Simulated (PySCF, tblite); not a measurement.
# C₇H₁₄BP: geometry, infrared bands and NMR shifts

Aim: predict the infrared bands and NMR shifts of C₇H₁₄BP (`[BH3-][P@+]1(CC#C)C[C@@H]1CC`).

The runs use tblite 0.8.0 and PySCF 2.14.0, with density-fitted response routines of our own; the level of theory stands in each step. All values are computed, except where a source is named. Atoms count from 0, in the outputs and in this text.

## Step 1: The starting structure

23 atoms, charge 0, multiplicity 1; geometry from: force field or distance geometry start.

Bonds of the start (Å): B0–P1 1.91, P1–C2 1.80, C2–C3 1.47, C3–C4 1.21, P1–C5 1.85, C5–C6 1.46, C6–C7 1.54, C7–C8 1.52, C6–P1 1.85, B0–H9 1.20, B0–H10 1.19, B0–H11 1.18, C2–H12 1.11, C2–H13 1.11, C4–H14 1.06, C5–H15 1.10, C5–H16 1.12, C6–H17 1.10, C7–H18 1.11, C7–H19 1.11, C8–H20 1.11, C8–H21 1.12, C8–H22 1.12.

## Step 2: Relaxing the molecule with GFN2-xTB

The job: settings as JSON, then the geometry in Å.

```
{"job": {"kind": "relax", "xc": "GFN2-xTB", "basis": "xTB"}, "charge": 0, "multiplicity": 1}
B     -0.291900    -1.413500     1.522100
P     -0.456100    -0.483200    -0.138100
C     -2.029100    -0.515800    -1.004300
C     -3.090000     0.030200    -0.149300
C     -3.956000     0.461000     0.581000
C      0.852200    -1.120200    -1.279000
C      1.000300     0.296700    -0.968700
C      2.154800     0.658300    -0.010700
C      1.904200     2.003300     0.643100
H     -1.391100    -1.705600     1.916700
H      0.224500    -0.706400     2.321800
H      0.342600    -2.402800     1.378300
H     -1.969400     0.112600    -1.912300
H     -2.282900    -1.556200    -1.294100
H     -4.717700     0.857600     1.203200
H      0.475700    -1.325700    -2.286900
H      1.586100    -1.802600    -0.790000
H      0.731500     0.991600    -1.782400
H      2.286300    -0.110500     0.784100
H      3.094500     0.709300    -0.596900
H      2.750000     2.268200     1.308400
H      1.797900     2.800700    -0.129600
H      0.979100     1.980100     1.266900
```

Run with:

```console
$ OMP_NUM_THREADS=1 python probes_run.py task.json out
```

This one command runs all jobs of the session in turn.

What it wrote:

```text
step      E/eV     max force
  0    -700.88923    2.101
  1    -701.07203    3.115
  2    -701.08574    4.222
  3    -701.23124    0.588
  4    -701.27180    0.622
  5    -701.31377    0.843
  6    -701.32793    0.369
  7    -701.33558    0.190
  8    -701.34313    0.359
  9    -701.35213    0.422
 10    -701.36084    0.260
 11    -701.36779    0.210
 12    -701.37308    0.203
 13    -701.37829    0.268
 14    -701.38508    0.247
 15    -701.39419    0.257
 16    -701.40434    0.279
 17    -701.41254    0.233
 18    -701.41818    0.153
 19    -701.42240    0.149
 20    -701.42587    0.156
 21    -701.42911    0.155
 22    -701.43180    0.117
 23    -701.43390    0.102
 24    -701.43575    0.099
 25    -701.43761    0.127
 26    -701.43930    0.103
 27    -701.44059    0.076
 28    -701.44154    0.066
 29    -701.44242    0.067
 30    -701.44332    0.080
 31    -701.44403    0.068
 32    -701.44445    0.039
 33    -701.44471    0.036
 34    -701.44498    0.043
 35    -701.44527    0.052
 36    -701.44554    0.046
 37    -701.44573    0.029
 38    -701.44588    0.033
 39    -701.44604    0.034
 40    -701.44622    0.036
 41    -701.44640    0.035
 42    -701.44659    0.034
 43    -701.44679    0.038
 44    -701.44704    0.047
 45    -701.44734    0.050
 46    -701.44773    0.052
 47    -701.44814    0.049
 48    -701.44852    0.047
 49    -701.44888    0.043
 50    -701.44929    0.050
 51    -701.44982    0.054
 52    -701.45044    0.067
 53    -701.45103    0.057
 54    -701.45156    0.050
 55    -701.45211    0.054
 56    -701.45280    0.075
 57    -701.45359    0.088
 58    -701.45437    0.065
 59    -701.45508    0.067
 60    -701.45581    0.062
 61    -701.45668    0.077
 62    -701.45773    0.088
 63    -701.45891    0.075
 64    -701.46003    0.099
 65    -701.45938    0.168
 66    -701.46193    0.069
 67    -701.46283    0.060
 68    -701.46506    0.077
 69    -701.46570    0.084
 70    -701.46746    0.098
 71    -701.46883    0.080
 72    -701.47001    0.158
 73    -701.47108    0.089
 74    -701.47226    0.078
 75    -701.47359    0.150
 76    -701.47453    0.087
 77    -701.47631    0.115
 78    -701.47964    0.136
 79    -701.48177    0.133
 80    -701.48206    0.293
 81    -701.48578    0.087
 82    -701.48764    0.080
 83    -701.49219    0.222
 84    -701.49496    0.096
 85    -701.49635    0.099
 86    -701.49959    0.126
 87    -701.50149    0.095
 88    -701.50459    0.095
 89    -701.50764    0.095
 90    -701.51005    0.115
 91    -701.51172    0.104
 92    -701.51383    0.107
 93    -701.51581    0.105
 94    -701.51721    0.075
 95    -701.51805    0.073
 96    -701.51891    0.066
 97    -701.51984    0.063
 98    -701.52049    0.043
 99    -701.52091    0.087
100    -701.52121    0.047
101    -701.52152    0.032
102    -701.52188    0.035
103    -701.52228    0.065
104    -701.52263    0.054
105    -701.52289    0.031
106    -701.52307    0.043
107    -701.52324    0.066
108    -701.52349    0.056
109    -701.52385    0.045
110    -701.52422    0.051
111    -701.52471    0.048
112    -701.52525    0.043
113    -701.52575    0.045
114    -701.52612    0.044
115    -701.52646    0.047
116    -701.52683    0.050
117    -701.52738    0.038
118    -701.52774    0.037
119    -701.52803    0.038
120    -701.52837    0.044
121    -701.52871    0.047
122    -701.52899    0.045
123    -701.52920    0.036
124    -701.52940    0.042
125    -701.52965    0.041
126    -701.52993    0.034
127    -701.53018    0.025
128    -701.53030    0.024
129    -701.53047    0.021
130    -701.53058    0.020
131    -701.53067    0.018
132    -701.53074    0.019
133    -701.53082    0.018
134    -701.53090    0.017
135    -701.53097    0.016
136    -701.53101    0.017
137    -701.53105    0.018
138    -701.53112    0.020
139    -701.53120    0.022
140    -701.53130    0.026
141    -701.53140    0.028
142    -701.53152    0.023
143    -701.53167    0.032
144    -701.53187    0.032
145    -701.53207    0.032
146    -701.53223    0.037
147    -701.53235    0.031
148    -701.53247    0.022
149    -701.53262    0.023
150    -701.53276    0.019
151    -701.53285    0.016
152    -701.53290    0.018
153    -701.53295    0.020
154    -701.53301    0.020
155    -701.53309    0.019
156    -701.53320    0.019
157    -701.53330    0.030
158    -701.53339    0.024
159    -701.53348    0.029
160    -701.53357    0.019
161    -701.53367    0.019
162    -701.53376    0.025
163    -701.53383    0.025
164    -701.53390    0.020
165    -701.53399    0.020
166    -701.53409    0.019
167    -701.53421    0.030
168    -701.53436    0.040
169    -701.53454    0.040
170    -701.53469    0.054
171    -701.53484    0.051
172    -701.53496    0.040
173    -701.53506    0.030
174    -701.53517    0.018
175    -701.53526    0.020
176    -701.53531    0.022
177    -701.53535    0.014
178    -701.53538    0.012
179    -701.53540    0.021
180    -701.53544    0.015
181    -701.53548    0.015
182    -701.53553    0.015
183    -701.53559    0.019
184    -701.53568    0.038
185    -701.53581    0.038
186    -701.53597    0.037
187    -701.53617    0.028
188    -701.53633    0.053
189    -701.53647    0.041
190    -701.53670    0.062
191    -701.53692    0.047
192    -701.53705    0.055
193    -701.53716    0.022
194    -701.53722    0.021
195    -701.53726    0.018
196    -701.53729    0.009
```

Hardware: 1 thread of Arm Neoverse V2, shared host.

Relaxation path: (not every step is listed)

```
step  energy from step 0 (eV)  largest force (eV/Å)
   0                   0.0000                2.1008
   1                  -0.1828                3.1151
   2                  -0.1965                4.2224
   3                  -0.3420                0.5879
   4                  -0.3826                0.6220
   5                  -0.4245                0.8426
   6                  -0.4387                0.3694
   7                  -0.4464                0.1897
   8                  -0.4539                0.3594
  26                  -0.5501                0.1029
  44                  -0.5578                0.0472
  62                  -0.5685                0.0884
  80                  -0.5928                0.2932
  98                  -0.6313                0.0432
 116                  -0.6376                0.0503
 134                  -0.6417                0.0166
 152                  -0.6437                0.0179
 170                  -0.6455                0.0536
 188                  -0.6471                0.0526
 191                  -0.6477                0.0469
 192                  -0.6478                0.0549
 193                  -0.6479                0.0222
 194                  -0.6480                0.0209
 195                  -0.6480                0.0177
 196                  -0.6481                0.0093
```

Close pairs (by a distance rule), those that changed most:

```
  bond  before (Å)  after (Å)  change (Å)
 P1–C2       1.796      1.864      +0.068
 C5–C6       1.458      1.524      +0.066
 B0–P1       1.910      1.950      +0.040
 C6–C7       1.543      1.509      -0.034
C5–H16       1.115      1.083      -0.033
C8–H22       1.116      1.089      -0.027
C8–H21       1.115      1.088      -0.027
 C2–C3       1.468      1.444      -0.023
```

The final coordinates are the input of the step that follows.

## Step 3: Harmonic vibrations with GFN2-xTB

The job: settings as JSON, then the geometry in Å.

```
{"job": {"kind": "ir", "xc": "GFN2-xTB", "basis": "xTB"}, "charge": 0, "multiplicity": 1}
B     -0.137493    -1.822549     1.703916
P     -0.340566    -0.992729    -0.048841
C     -1.999366    -0.716295    -0.853228
C     -2.576484     0.499559    -0.328634
C     -3.013226     1.522337     0.114505
C      0.823528    -1.183334    -1.447453
C      0.741167     0.229220    -0.881058
C      1.911424     0.797716    -0.116186
C      1.442255     1.871965     0.857913
H     -0.592633    -2.912290     1.558270
H     -0.768488    -1.137482     2.441108
H      1.035418    -1.807039     1.890982
H     -1.889856    -0.650998    -1.939175
H     -2.638249    -1.569273    -0.604193
H     -3.421339     2.409286     0.497983
H      0.448417    -1.355083    -2.448157
H      1.730940    -1.733395    -1.233083
H      0.237206     0.960337    -1.507817
H      2.400314    -0.004478     0.440875
H      2.640639     1.217807    -0.816179
H      2.280048     2.277880     1.419525
H      0.953954     2.685895     0.325447
H      0.727640     1.439926     1.556716
```

What it wrote:

```text
mode    cm-1     km/mol
  1      24.8      1.57
  2      60.5      1.72
  3      61.7      1.40
  4     102.5      0.95
  5     106.2      3.84
  6     136.0      0.63
  7     159.0      0.08
  8     173.8      0.15
  9     224.2      1.17
 10     255.9      1.36
 11     288.2      0.40
 12     338.9      0.59
 13     393.4      2.00
 14     432.4      1.67
 15     462.8      0.83
 16     635.8     44.64
 17     642.0     27.32
 18     687.1     23.82
 19     703.9      7.01
 20     725.9     12.80
 21     735.3      2.95
 22     765.0     10.14
 23     809.0     11.09
 24     827.6     33.81
 25     835.7     14.91
 26     876.7     20.78
 27     950.1     21.90
 28     993.2     15.93
 29    1001.1     12.14
 30    1005.5      1.61
 31    1058.8      5.51
 32    1072.2    224.29
 33    1091.6      1.48
 34    1101.2      2.78
 35    1134.2      5.74
 36    1171.4      1.31
 37    1181.9      5.91
 38    1194.9     30.97
 39    1211.7     32.32
 40    1242.4      0.92
 41    1285.6      2.83
 42    1347.0      1.03
 43    1388.4      2.66
 44    1405.9      1.16
 45    1412.9      3.32
 46    1476.6      0.16
 47    1495.1      4.22
 48    1498.2      2.14
 49    2286.5     19.34
 50    2451.7    179.29
 51    2468.9    129.31
 52    2473.1    151.25
 53    2932.2      8.86
 54    2937.3     11.60
 55    2942.8     51.99
 56    2978.4     10.83
 57    2993.8     19.53
 58    3024.1     33.90
 59    3029.8     33.21
 60    3039.3      8.75
 61    3040.8     36.35
 62    3057.8     16.57
 63    3397.7      9.47
```

The strongest bands and the atoms that carry them (share of the mass-weighted mode):

```
cm⁻¹  km/mol                                 atoms
 636    44.6                     H14 67 %, C4 10 %
1072   224.3  H11 29 %, H10 29 %, H9 27 %, B0 14 %
2452   179.3                               H9 90 %
2469   129.3                              H11 88 %
2473   151.2                              H10 86 %
2943    52.0                              H19 89 %
3024    33.9                              H22 83 %
3041    36.4                              H20 90 %
```

## Step 4: Shielding tensors: PBE0/pcSseg-1

Settings changed since step 3:

```diff
@@ -1,2 +1,2 @@
-{"job": {"kind": "ir", "xc": "GFN2-xTB", "basis": "xTB"}, "charge": 0, "multiplicity": 1}
+{"job": {"kind": "nmr", "xc": "PBE0", "basis": "pcSseg-1"}, "charge": 0, "multiplicity": 1}
 B     -0.137493    -1.822549     1.703916
```

Level: GIAO PBE0/pcSseg-1 NMR shielding, non-relativistic, gas phase.

What it wrote:

```text
coarse grid: 18992 points
cycle   1  E = -640.5615159255  dE =  1.065e+00  |g| = 5.553e-01  |ddm| = 4.341e+00
cycle   2  E = -640.5580024707  dE =  3.513e-03  |g| = 5.761e-01  |ddm| = 1.364e+00
cycle   3  E = -640.6473827744  dE = -8.938e-02  |g| = 1.467e-01  |ddm| = 7.104e-01
cycle   4  E = -640.6523784954  dE = -4.996e-03  |g| = 5.429e-02  |ddm| = 1.578e-01
cycle   5  E = -640.6530382380  dE = -6.597e-04  |g| = 1.572e-02  |ddm| = 4.410e-02
cycle   6  E = -640.6530997306  dE = -6.149e-05  |g| = 3.144e-03  |ddm| = 1.955e-02
cycle   7  E = -640.6531019156  dE = -2.185e-06  |g| = 1.179e-03  |ddm| = 3.830e-03
final grid: 176800 points
cycle   8  E = -640.7093601795  dE = -6.005e-05  |g| = 9.050e-03  |ddm| = 4.797e-02
cycle   9  E = -640.7093567143  dE =  3.465e-06  |g| = 9.944e-03  |ddm| = 1.717e-02
cycle  10  E = -640.7093817606  dE = -2.505e-05  |g| = 1.324e-03  |ddm| = 9.409e-03
cycle  11  E = -640.7093822224  dE = -4.617e-07  |g| = 3.615e-04  |ddm| = 1.686e-03
cycle  12  E = -640.7093822445  dE = -2.210e-08  |g| = 2.021e-04  |ddm| = 3.850e-04
cycle  13  E = -640.7093822548  dE = -1.036e-08  |g| = 4.994e-05  |ddm| = 2.191e-04
cycle  14  E = -640.7093822554  dE = -6.100e-10  |g| = 9.430e-06  |ddm| = 4.963e-05
converged SCF energy = -640.7093822554

GIAO shielding tensors (ppm)
atom      isotropic    diamagn.    paramagn.     s11        s22        s33       span
  0 B      150.994     190.082     -39.089    140.584    148.878    163.519     22.935
  1 P      470.666     969.587    -498.921    284.330    318.546    809.121    524.791
  2 C      165.014     256.211     -91.197    150.161    161.389    183.492     33.331
  3 C      104.849     264.761    -159.912      3.202     16.435    294.910    291.708
  4 C      107.032     258.941    -151.908     33.960     38.664    248.473    214.512
  5 C      164.609     261.754     -97.145    139.319    159.469    195.040     55.721
  6 C      156.387     258.856    -102.469    118.649    156.249    194.264     75.615
  7 C      159.171     247.395     -88.223    145.534    158.625    173.355     27.820
  8 C      168.377     249.119     -80.742    154.262    164.483    186.387     32.125
  9 H       30.391      29.221       1.170     26.254     28.704     36.216      9.962
 10 H       30.255      29.925       0.330     26.361     29.301     35.105      8.745
 11 H       31.345      30.484       0.861     26.660     30.070     37.305     10.645
 12 H       30.019      31.063      -1.044     24.150     29.588     36.317     12.167
 13 H       28.902      28.274       0.627     23.569     27.571     35.565     11.997
 14 H       30.021      34.952      -4.931     24.495     25.203     40.364     15.869
 15 H       30.332      33.602      -3.270     24.731     27.062     39.202     14.471
 16 H       30.732      33.798      -3.066     25.466     27.286     39.444     13.978
 17 H       30.026      35.769      -5.743     24.896     28.478     36.703     11.807
 18 H       30.746      32.624      -1.878     26.115     30.114     36.008      9.893
 19 H       29.627      30.250      -0.622     23.864     28.112     36.906     13.041
 20 H       30.437      28.888       1.549     25.636     26.938     38.737     13.101
 21 H       30.519      31.682      -1.163     26.835     28.452     36.271      9.436
 22 H       30.286      32.589      -2.303     25.275     31.232     34.350      9.076
```

Wall time 49 s (1 thread of Arm Neoverse V2, shared host); peak memory 1.1 GiB.

Shifts follow as δ = σ(reference) − σ, with reference shieldings (ppm) from runs at the same level and on the same kind of geometry: ¹H TMS 31.72, ¹³C TMS 186.9, ³¹P H3PO4 318.4, ¹¹B BF3·OEt2 100.1. The references are single molecules in the gas phase, so shifts against H2O, NH3, PH3, H3PO4 or CFCl3 are not on the usual liquid scales and can be off by tens of ppm. Atoms listed in one row are averaged.

```
        atoms                                        environment  σ (ppm)  δ (ppm)  δ scaled to CDCl3
           C3                                      alkyne carbon    104.8     82.1               78.2
           C4                             terminal alkyne carbon    107.0     79.9               76.1
           C6                         three-membered-ring carbon    156.4     30.5               27.9
           C7                                            sp3 CH2    159.2     27.8               25.2
           C5                         three-membered-ring carbon    164.6     22.3               19.9
           C2                    propargylic sp3 CH2 bonded to P    165.0     21.9               19.5
           C8                                      methyl carbon    168.4     18.5               16.2
          H13      hydrogen on a propargylic sp3 CH2 bonded to P    28.90     2.82               2.76
          H19                             hydrogen on an sp3 CH2    29.63     2.09               2.08
          H12      hydrogen on a propargylic sp3 CH2 bonded to P    30.02     1.70               1.71
          H14               hydrogen on a terminal alkyne carbon    30.02     1.70               1.70
          H17           hydrogen on a three-membered-ring carbon    30.03     1.69               1.70
          H15           hydrogen on a three-membered-ring carbon    30.33     1.39               1.41
H20, H21, H22                        hydrogen on a methyl carbon    30.41     1.30               1.33
 H9, H10, H11                    hydrogen on a boron bonded to P    30.66     1.05                  –
          H16           hydrogen on a three-membered-ring carbon    30.73     0.98               1.03
          H18                             hydrogen on an sp3 CH2    30.75     0.97               1.02
           B0                             boron bonded to P, 3 H    151.0    -50.9                  –
           P1  phosphorus bonded to 3 C, B, in a 3-membered ring    470.7   -152.3                  –
```

The scaled column applies a straight-line fit of computed shieldings to shifts measured in CDCl3 (root-mean-square error 0.16 ppm for H, 1.9 ppm for C).

Charges from the same density, by scheme (e):

```
atoms  Mulliken    IAO  Hirshfeld  ESP fit
   B0     -0.15  -0.65      -0.14    -0.25
   P1      0.32   0.92       0.35     0.55
   C2     -0.31  -0.45      -0.08    -0.55
   C3      0.17  -0.03      -0.04     0.20
   C4     -0.34  -0.24      -0.11    -0.55
   C5     -0.29  -0.45      -0.11    -0.66
   C6     -0.40  -0.27      -0.05     0.04
   C7     -0.17  -0.25      -0.06    -0.04
   C8     -0.28  -0.41      -0.12    -0.30
```

Mayer bond orders: B0–P1 0.79, P1–C2 0.94, C2–C3 1.05, C3–C4 2.55, P1–C5 0.93, C5–C6 0.91, C6–C7 1.01, C7–C8 1.05, C6–P1 0.89.

Ring of atoms P1, C5, C6: NICS(0) -33.7, NICS(1) -8.4, NICS(1)zz -19.0 ppm (means of both faces).

In rings of three or four atoms NICS is ruled by the nearby σ bonds, so it says little on aromaticity.

## Step 5: Summary of results

| quantity | value |
| --- | --- |
| strongest single infrared mode (GFN2-xTB) | 1072 cm⁻¹, 224 km/mol |
| zero-point energy (GFN2-xTB) | 116.1 kcal/mol |
| ¹³C shifts against TMS (PBE0/pcSseg-1) | 82.1, 79.9, 30.5, 27.8, 22.3, 21.9, 18.5 ppm |
| ¹H shifts against TMS (PBE0/pcSseg-1, means over atoms taken as alike) | 2.82, 2.09, 1.70, 1.70, 1.69, 1.39, 1.30, 1.05, 0.98, 0.97 ppm |
| ¹¹B shifts against BF3·OEt2 (PBE0/pcSseg-1) | -50.9 ppm |
| ³¹P shifts against H3PO4 (PBE0/pcSseg-1) | -152.3 ppm |

What this shows: The optimisation took 196 steps and gained 0.648 eV; among the close pairs (by a distance rule), P1–C2 changed most, from 1.796 to 1.864 Å. All 63 modes are real, so the xTB geometry is a minimum. The strongest single mode, at 1072 cm⁻¹, moves mainly H11, H10 and H9. Unscaled tight-binding wavenumbers are off by several per cent, some by more. Its intensities can rank the bands wrongly. At PBE0/pcSseg-1: Shielding is most anisotropic at P1 (span 525 ppm, paramagnetic term -499 ppm).
